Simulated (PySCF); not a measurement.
**M06-2X/STO-3G run of [SiCl3]+ (SMILES Cl[Si+](Cl)Cl)**

What is the energy change on altering one bond length of [SiCl3]+ at M06-2X/STO-3G? 

The results are computed with PySCF 2.14.0.

8 further runs of the same task are left out: 1 that didn't finish, 7 set aside as unsound or not needed.

## 1. The structure to begin with

[SiCl3]+: 4 atoms, total charge +1, spin state singlet. SMILES: `Cl[Si+](Cl)Cl`. The shape is that of a PBE0-D4/def2-TZVP optimisation.

Bond lengths: Cl1–Si2 1.947 Å, Si2–Cl3 1.947 Å, Si2–Cl4 1.947 Å. Angles: Cl1–Si2–Cl3 120.0°, Cl1–Si2–Cl4 120.0°, Cl3–Si2–Cl4 120.0°.

## 2. A single-point energy at M06-2X/STO-3G

Contents of input.py:

```python
from pyscf import gto, dft

molecule = gto.M(
    atom='''
Cl    -2.940414    -1.175977     1.872530
Si     0.000000    -0.000189    -0.000189
Cl     3.348595    -1.265361     0.849432
Cl    -0.408181     2.441526    -2.721773
''',
    verbose=3,
    basis='sto-3g',
    max_memory=1860,
    unit='bohr',
    charge=1,
)

myscf = dft.RKS(molecule, xc='m06-2x')
myscf.conv_tol = 1e-10
myscf.grids.level = 5
myscf.kernel()
if not myscf.converged:
    myscf = myscf.newton().run(myscf.mo_coeff, myscf.mo_occ)

etot = myscf.e_tot
print(f'total energy: {etot:.8f} hartree')
```

On the command line:

```sh
$ OMP_NUM_THREADS=1 python input.py
```

Output:

```text
converged SCF energy = -1651.58584322692
total energy: -1651.58584323 hartree
```

It took 6.6 s on 1 thread of Arm Neoverse V1, shared host; peak memory 0.27 GiB.

## 3. The distorted shape, same level

Contents of run.py:

```python
from pyscf import gto, dft

molecule = gto.M(
    atom='''
Cl      -1.448003      -1.268333       1.710982
Si       0.107997      -0.646133       0.719982
Cl       1.879997      -1.315633       1.169582
Cl      -0.216000       1.292000      -1.440300
''',
    charge=1,
    spin=0,
    basis='sto-3g',
    max_memory=1860,
    verbose=3,
)

mf = dft.RKS(molecule)
mf.xc = 'm06-2x'
mf.conv_tol = 1e-10
mf.grids.level = 5
mf.kernel()
if not mf.converged:
    mf = mf.newton().run(mf.mo_coeff, mf.mo_occ)

e_tot = mf.e_tot
print('E(%s) = %.9f' % ('M06-2X', e_tot))
```

On the command line:

```sh
$ OMP_NUM_THREADS=1 python run.py
```

Output:

```text
converged SCF energy = -1651.46779218046
E(M06-2X) = -1651.467792180
```

It took 8.7 s on 1 thread of Arm Neoverse V1, shared host; peak memory 0.27 GiB.

## 4. Results

At M06-2X/STO-3G:

| quantity | value |
| --- | --- |
| first shape: total energy | -1651.58584 Eh |
| first shape: HOMO energy | -16.50 eV |
| first shape: LUMO energy | -7.31 eV |
| first shape: HOMO–LUMO gap | 9.19 eV |
| distorted shape: total energy | -1651.46779 Eh |
| distorted shape: HOMO energy | -14.37 eV |
| distorted shape: LUMO energy | -9.63 eV |
| distorted shape: HOMO–LUMO gap | 4.74 eV |
| energy change with the Si2–Cl4 bond stretched from 1.947 to 2.920 Å | 3.212 eV |

In words: With the Si2–Cl4 bond stretched from 1.947 to 2.920 Å the energy rises by 3.21 eV (310 kJ/mol). The first shape isn't relaxed at this level, so the change isn't measured from a minimum. The minimal basis adds a large error of its own.
